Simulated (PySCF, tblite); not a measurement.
# C3H5N2SeSi−: geometry, infrared bands and NMR shifts

Wanted: the infrared bands and NMR shifts of C3H5N2SeSi− (`[SiH3][Se]c1c[n-]cn1`), by calculation.

The runs use tblite 0.8.0 and PySCF 2.14.0, with density-fitted response routines of our own; the level of theory stands in each step. All values are computed, except where a source is named. Atoms are numbered from 0 throughout.

## (1) The starting structure

12 atoms, charge -1, multiplicity 1; geometry from: force field or distance geometry start.

Bonds of the start (Å): Si0–Se1 2.30, Se1–C2 1.91, C2–C3 1.39, C3–N4 1.36, N4–C5 1.34, C5–N6 1.37, N6–C2 1.35, Si0–H7 1.48, Si0–H8 1.47, Si0–H9 1.46, C3–H10 1.08, C5–H11 1.08.

## (2) Geometry optimisation with GFN2-xTB

Job settings and geometry (Å):

```
{"job": {"kind": "relax", "xc": "GFN2-xTB", "basis": "xTB"}, "charge": -1, "multiplicity": 1}
Si     2.733700    -0.137000    -0.060800
Se     1.083800     1.434200     0.235000
C     -0.601100     0.540100     0.255600
C     -1.863600     1.125900     0.337900
N     -2.806300     0.149700     0.323800
C     -2.172000    -1.027600     0.201800
N     -0.827200    -0.792500     0.161000
H      2.342600    -1.300500     0.768900
H      2.789700    -0.498900    -1.482400
H      4.021400     0.370200     0.415500
H     -2.127600     2.164200     0.431400
H     -2.572100    -2.028600     0.150900
```

Run with:

```sh
$ OMP_NUM_THREADS=1 python probes_run.py task.json out
```

One launch serves the whole session: the jobs run in the order shown.

What it wrote:

```text
step      E/eV     max force
  0    -542.98599    3.695
  1    -543.22145    1.352
  2    -543.29774    0.993
  3    -543.32724    0.432
  4    -543.34253    0.384
  5    -543.35389    0.399
  6    -543.36815    0.405
  7    -543.37738    0.360
  8    -543.38717    0.370
  9    -543.39554    0.325
 10    -543.40253    0.344
 11    -543.40752    0.247
 12    -543.41175    0.187
 13    -543.41639    0.218
 14    -543.42200    0.217
 15    -543.42701    0.171
 16    -543.43027    0.147
 17    -543.43279    0.154
 18    -543.43548    0.186
 19    -543.43867    0.208
 20    -543.44303    0.227
 21    -543.44956    0.383
 22    -543.45952    0.493
 23    -543.47379    0.479
 24    -543.49372    0.394
 25    -543.52676    0.476
 26    -543.56886    0.917
 27    -543.60642    1.716
 28    -543.57137    3.085
 29    -543.66674    1.761
 30    -543.70831    1.779
 31    -543.88830    2.526
 32    -543.97687    0.927
 33    -544.04640    0.774
 34    -544.11674    0.709
 35    -544.15488    0.576
 36    -544.18464    0.544
 37    -544.20540    0.566
 38    -544.23580    0.658
 39    -544.27936    0.993
 40    -544.33314    1.203
 41    -544.40109    1.019
 42    -544.49895    1.261
 43    -544.55945    0.901
 44    -544.60501    0.783
 45    -544.63396    0.351
 46    -544.64618    0.332
 47    -544.65757    0.292
 48    -544.66826    0.238
 49    -544.67390    0.210
 50    -544.67996    0.205
 51    -544.68457    0.160
 52    -544.68846    0.164
 53    -544.69086    0.115
 54    -544.69206    0.079
 55    -544.69278    0.063
 56    -544.69346    0.082
 57    -544.69405    0.069
 58    -544.69451    0.056
 59    -544.69489    0.054
 60    -544.69530    0.064
 61    -544.69575    0.066
 62    -544.69612    0.043
 63    -544.69638    0.044
 64    -544.69664    0.057
 65    -544.69699    0.073
 66    -544.69742    0.069
 67    -544.69778    0.040
 68    -544.69801    0.037
 69    -544.69819    0.034
 70    -544.69842    0.046
 71    -544.69872    0.046
 72    -544.69911    0.063
 73    -544.69963    0.074
 74    -544.70037    0.107
 75    -544.70132    0.123
 76    -544.70227    0.101
 77    -544.70296    0.057
 78    -544.70344    0.061
 79    -544.70397    0.078
 80    -544.70462    0.083
 81    -544.70519    0.055
 82    -544.70556    0.060
 83    -544.70582    0.049
 84    -544.70610    0.053
 85    -544.70656    0.062
 86    -544.70727    0.082
 87    -544.70825    0.096
 88    -544.70969    0.098
 89    -544.71142    0.201
 90    -544.71571    0.177
 91    -544.72042    0.203
 92    -544.72876    0.336
 93    -544.73457    0.242
 94    -544.73110    0.388
 95    -544.73472    0.395
 96    -544.74670    0.434
 97    -544.75122    0.263
 98    -544.75605    0.147
 99    -544.76007    0.166
100    -544.76413    0.152
101    -544.76623    0.102
102    -544.76764    0.063
103    -544.76862    0.050
104    -544.76890    0.046
105    -544.76916    0.036
106    -544.76939    0.035
107    -544.76955    0.021
108    -544.76963    0.014
109    -544.76966    0.015
110    -544.76970    0.017
111    -544.76974    0.018
112    -544.76979    0.016
113    -544.76984    0.014
114    -544.76987    0.009
```

Along the way: (not every step is listed)

| step | energy from step 0 (eV) | largest force (eV/Å) |
| --- | --- | --- |
| 0 | 0.0000 | 3.6948 |
| 1 | -0.2355 | 1.3517 |
| 2 | -0.3117 | 0.9929 |
| 3 | -0.3412 | 0.4318 |
| 4 | -0.3565 | 0.3835 |
| 5 | -0.3679 | 0.3988 |
| 6 | -0.3822 | 0.4046 |
| 7 | -0.3914 | 0.3596 |
| 8 | -0.4012 | 0.3700 |
| 18 | -0.4495 | 0.1859 |
| 28 | -0.5854 | 3.0849 |
| 38 | -1.2498 | 0.6580 |
| 48 | -1.6823 | 0.2376 |
| 58 | -1.7085 | 0.0561 |
| 68 | -1.7120 | 0.0366 |
| 78 | -1.7174 | 0.0614 |
| 88 | -1.7237 | 0.0980 |
| 98 | -1.7701 | 0.1466 |
| 108 | -1.7836 | 0.0144 |
| 109 | -1.7837 | 0.0154 |
| 110 | -1.7837 | 0.0169 |
| 111 | -1.7837 | 0.0184 |
| 112 | -1.7838 | 0.0162 |
| 113 | -1.7839 | 0.0142 |
| 114 | -1.7839 | 0.0086 |

Close pairs (by a distance rule), those that changed most:

| bond | before (Å) | after (Å) | change (Å) |
| --- | --- | --- | --- |
| Si0–N6 | 3.628 | 1.736 | -1.891 |
| Si0–Se1 | 2.297 | 3.285 | +0.988 |
| Se1–C2 | 1.908 | 1.856 | -0.051 |
| N4–C5 | 1.343 | 1.300 | -0.043 |
| C2–C3 | 1.394 | 1.364 | -0.030 |
| C2–N6 | 1.355 | 1.376 | +0.021 |
| Si0–H8 | 1.468 | 1.457 | -0.011 |
| C3–N4 | 1.357 | 1.368 | +0.011 |

The next job starts from the end point, and lists it.

## (3) Harmonic vibrations with GFN2-xTB

Job settings and geometry (Å):

```
{"job": {"kind": "ir", "xc": "GFN2-xTB", "basis": "xTB"}, "charge": -1, "multiplicity": 1}
Si     1.668555    -0.743432    -0.049211
Se     0.930929     2.457141    -0.113114
C     -0.336184     1.123040     0.133740
C     -1.687564     1.161063     0.318046
N     -2.170616    -0.112200     0.452279
C     -1.132523    -0.887316     0.350006
N      0.031093    -0.202971     0.152641
H      1.527542    -2.208072     0.049516
H      2.161230    -0.384748    -1.372222
H      2.501694    -0.256926     1.042105
H     -2.336237     2.013417     0.364479
H     -1.156720    -1.959681     0.410428
```

What it wrote:

```text
mode    cm-1     km/mol
  1     107.7     11.05
  2     124.8      0.44
  3     165.5      0.05
  4     218.9      5.42
  5     291.0      3.19
  6     358.1      0.01
  7     524.6     14.07
  8     561.5     35.93
  9     604.6     89.31
 10     614.7     41.15
 11     625.0      8.43
 12     755.0      2.89
 13     764.4    159.59
 14     774.1      0.83
 15     787.8    205.90
 16     797.4    412.80
 17     897.5     27.71
 18    1005.7     39.01
 19    1094.7      8.83
 20    1148.7     13.24
 21    1218.1     70.42
 22    1283.6     35.30
 23    1340.4    130.57
 24    1465.1    219.40
 25    1522.4     45.13
 26    2162.0    470.63
 27    2315.0    339.74
 28    2316.3     91.17
 29    3124.1     74.99
 30    3157.6     39.73
```

Which atoms move in the most intense modes:

| cm⁻¹ | km/mol | atoms |
| --- | --- | --- |
| 764 | 159.6 | H8 48 %, H9 46 % |
| 788 | 205.9 | H7 58 %, H8 19 %, H9 18 % |
| 797 | 412.8 | H7 44 %, H9 24 %, H8 22 % |
| 1340 | 130.6 | N6 32 %, N4 18 %, C2 17 %, C3 16 % |
| 1465 | 219.4 | C2 39 %, C3 24 %, C5 22 % |
| 2162 | 470.6 | H7 97 % |
| 2315 | 339.7 | H9 53 %, H8 42 % |
| 2316 | 91.2 | H8 54 %, H9 44 % |

The optimised geometry no longer has the bonds of the starting formula, so what follows describes that rearranged structure.

## (4) Shielding tensors: PBE0/pcSseg-1

Same as in step 3 but for these lines:

```diff
@@ -1,2 +1,2 @@
-{"job": {"kind": "ir", "xc": "GFN2-xTB", "basis": "xTB"}, "charge": -1, "multiplicity": 1}
+{"job": {"kind": "nmr", "xc": "PBE0", "basis": "pcSseg-1"}, "charge": -1, "multiplicity": 1}
 Si     1.668555    -0.743432    -0.049211
```

With the program's defaults for keys left out, this is: GIAO PBE0/pcSseg-1 NMR shielding, non-relativistic, gas phase.

What it wrote:

```text
coarse grid: 51888 points
cycle   1  E = -2916.9172929848  dE =  1.928e-01  |g| = 7.215e-01  |ddm| = 3.614e+00
cycle   2  E = -2916.8926623607  dE =  2.463e-02  |g| = 6.093e-01  |ddm| = 1.714e+00
cycle   3  E = -2916.9574890285  dE = -6.483e-02  |g| = 3.514e-01  |ddm| = 1.108e+00
cycle   4  E = -2916.9845208237  dE = -2.703e-02  |g| = 6.065e-02  |ddm| = 3.087e-01
cycle   5  E = -2916.9852411365  dE = -7.203e-04  |g| = 2.770e-02  |ddm| = 8.818e-02
cycle   6  E = -2916.9853765584  dE = -1.354e-04  |g| = 7.064e-03  |ddm| = 2.636e-02
cycle   7  E = -2916.9853888606  dE = -1.230e-05  |g| = 2.453e-03  |ddm| = 1.045e-02
cycle   8  E = -2916.9853899708  dE = -1.110e-06  |g| = 6.721e-04  |ddm| = 2.712e-03
final grid: 107472 points
cycle   9  E = -2916.9854137181  dE =  5.270e-08  |g| = 9.395e-04  |ddm| = 2.400e-03
cycle  10  E = -2916.9854134628  dE =  2.553e-07  |g| = 1.432e-03  |ddm| = 2.024e-03
cycle  11  E = -2916.9854139078  dE = -4.450e-07  |g| = 1.542e-04  |ddm| = 1.250e-03
cycle  12  E = -2916.9854139135  dE = -5.752e-09  |g| = 2.685e-05  |ddm| = 1.689e-04
cycle  13  E = -2916.9854139137  dE = -1.492e-10  |g| = 5.081e-06  |ddm| = 2.399e-05
converged SCF energy = -2916.9854139137

GIAO shielding tensors (ppm)
atom      isotropic    diamagn.    paramagn.     s11        s22        s33       span
  0 Si     436.232     879.834    -443.602    407.311    413.672    487.712     80.401
  1 Se    1947.117    3000.521   -1053.404   1474.933   1970.399   2396.019    921.086
  2 C       29.568     251.471    -221.903    -55.400     20.475    123.628    179.029
  3 C       54.474     255.445    -200.970    -24.350     79.870    107.904    132.254
  4 N      -44.888     336.173    -381.061   -249.406   -117.210    231.953    481.359
  5 C       54.339     250.759    -196.420    -13.412     73.887    102.543    115.955
  6 N       79.156     329.147    -249.991    -24.465    117.543    144.389    168.853
  7 H       27.258      30.296      -3.038     23.429     26.186     32.158      8.729
  8 H       26.457      29.172      -2.715     21.624     26.141     31.605      9.981
  9 H       26.449      29.039      -2.590     21.610     26.147     31.590      9.979
 10 H       25.136      33.132      -7.996     21.836     24.587     28.985      7.149
 11 H       24.910      31.863      -6.953     20.641     25.122     28.967      8.326
```

Run time: 51 s. Hardware: 1 thread of Arm Neoverse N1, shared host; peak memory 0.85 GiB.

The references, computed at this level on geometries of the same kind, shield at (ppm): ¹H TMS 31.72, ¹³C TMS 186.9, ²⁹Si TMS 349.2, ¹⁵N NH3 267.7, ⁷⁷Se Me2Se 1758. Their shielding less the atom's gives the shift. The references are single molecules in the gas phase, so shifts against H2O, NH3, PH3, H3PO4 or CFCl3 are not on the usual liquid scales and can be off by tens of ppm. Each atom is listed at this fixed geometry, with no averaging over motion; a spectrum would average atoms that exchange fast.

| atoms | σ (ppm) | δ (ppm) |
| --- | --- | --- |
| C2 | 29.6 | 157.4 |
| C5 | 54.3 | 132.6 |
| C3 | 54.5 | 132.5 |
| H11 | 24.91 | 6.81 |
| H10 | 25.14 | 6.58 |
| H9 | 26.45 | 5.27 |
| H8 | 26.46 | 5.26 |
| H7 | 27.26 | 4.46 |
| Si0 | 436.2 | -87.1 |
| Se1 | 1947 | -189 |
| N4 | -44.9 | 312.6 |
| N6 | 79.2 | 188.6 |

Charges from the same density, by scheme (e):

| atoms | Mulliken | IAO | Hirshfeld | ESP fit |
| --- | --- | --- | --- | --- |
| Si0 | 0.64 | 0.73 | 0.30 | 0.39 |
| Se1 | -0.55 | -0.56 | -0.51 | -0.60 |
| C2 | 0.13 | -0.08 | -0.04 | -0.41 |
| C3 | -0.05 | -0.17 | -0.10 | 0.34 |
| N4 | -0.43 | -0.36 | -0.25 | -0.68 |
| C5 | 0.25 | -0.02 | -0.02 | 0.14 |
| N6 | -0.70 | -0.38 | -0.13 | 0.11 |

Mayer bond orders: Si0–Se1 0.20, Se1–C2 1.10, C2–C3 1.49, C3–N4 1.31, N4–C5 1.66, C5–N6 1.10, N6–C2 1.05.

Ring of atoms C2, C3, N4, C5, N6: NICS(0) -10.1, NICS(1) -9.6, NICS(1)zz -25.3 ppm (means of both faces).

The fields below are evaluated on a grid from the run's orbitals.

Frontier orbitals at PBE0/pcSseg-1, with the share of their density that lies nearest to each atom:

| orbital | energy (eV) | lies on |
| --- | --- | --- |
| HOMO | -0.26 | Se1 66 %; C3 12 %; C5 8 % |
| LUMO | 4.19 | H7, H8, H9 about 22 % each; Si0 16 %; N6 8 % |

ELF in a plane through or near 10 of the atoms.

Values, 10 rows by 14 columns:
```
0.00 0.00 0.00 0.00 0.00 0.00 0.00 0.00 0.01 0.01 0.00 0.00 0.00 0.00
0.00 0.00 0.00 0.00 0.00 0.12 0.25 0.51 0.66 0.54 0.01 0.00 0.00 0.00
0.00 0.00 0.00 0.00 0.04 0.70 0.79 0.53 0.74 0.82 0.16 0.00 0.00 0.00
0.00 0.00 0.00 0.02 0.05 0.25 0.76 0.22 0.60 0.09 0.04 0.30 0.01 0.00
0.00 0.00 0.01 0.22 0.25 0.10 0.17 0.52 0.24 0.67 0.99 1.00 0.51 0.00
0.00 0.00 0.03 0.41 0.17 0.11 0.85 0.44 0.09 0.82 0.36 0.10 0.01 0.00
0.00 0.00 0.21 1.00 1.00 0.43 0.09 0.25 0.72 0.44 0.91 0.27 0.00 0.00
0.00 0.00 0.01 0.74 0.91 0.01 0.91 1.00 0.23 0.31 0.73 0.06 0.00 0.00
0.00 0.00 0.00 0.00 0.00 0.00 0.05 0.39 0.01 0.00 0.00 0.00 0.00 0.00
0.00 0.00 0.00 0.00 0.00 0.00 0.00 0.00 0.00 0.00 0.00 0.00 0.00 0.00
```
The map spans 11.2 Å across and 10.4 Å up, centred on the molecule. Atoms in the plane (x, y in Å): Si0 (-1.8, 0.1), Se1 (0.3, 2.6), C2 (0.8, 0.8), C3 (2.0, 0.2), N4 (1.9, -1.1), C5 (0.6, -1.3), N6 (-0.1, -0.2), H7 (-2.4, -1.3), H10 (3.0, 0.7), H11 (0.1, -2.3).

On the surface of density 0.002 e/bohr³ the electrostatic potential runs from -5.48 V near Se1 to -2.18 V near H7.

## (5) Summary of results

```
                                 quantity                             value
strongest single infrared mode (GFN2-xTB)             2162 cm⁻¹, 471 km/mol
             zero-point energy (GFN2-xTB)                     45.9 kcal/mol
   ¹³C shifts against TMS (PBE0/pcSseg-1)           157.4, 132.6, 132.5 ppm
    ¹H shifts against TMS (PBE0/pcSseg-1)  6.81, 6.58, 5.27, 5.26, 4.46 ppm
  ²⁹Si shifts against TMS (PBE0/pcSseg-1)                         -87.1 ppm
⁷⁷Se shifts against Me2Se (PBE0/pcSseg-1)                          -189 ppm
   ¹⁵N shifts against NH3 (PBE0/pcSseg-1)                  312.6, 188.6 ppm
```

In words: Relaxing lowered the energy by 1.784 eV in 114 steps; the close pair that moved most is Si0–N6, from 3.628 to 1.736 Å. All 30 modes are real, so the xTB geometry is a minimum. The strongest single mode, at 2162 cm⁻¹, moves mainly H7. GFN2-xTB is a fitted tight-binding method: band positions and strengths are rough. Its intensities can rank the bands wrongly. The structure rearranged or came apart on optimisation; the results belong to the end geometry, not to the formula as drawn. Shifts at one fixed geometry are not the observed spectrum, which averages over the motion. At PBE0/pcSseg-1: The largest span, 921 ppm, is at Se1, where the paramagnetic term is -1053 ppm. NICS(1)zz of -25 ppm above the planar ring from C2 marks a diatropic (aromatic) ring current. Spin-orbit coupling is left out, which matters for shieldings and couplings at and beside the heavy atoms.
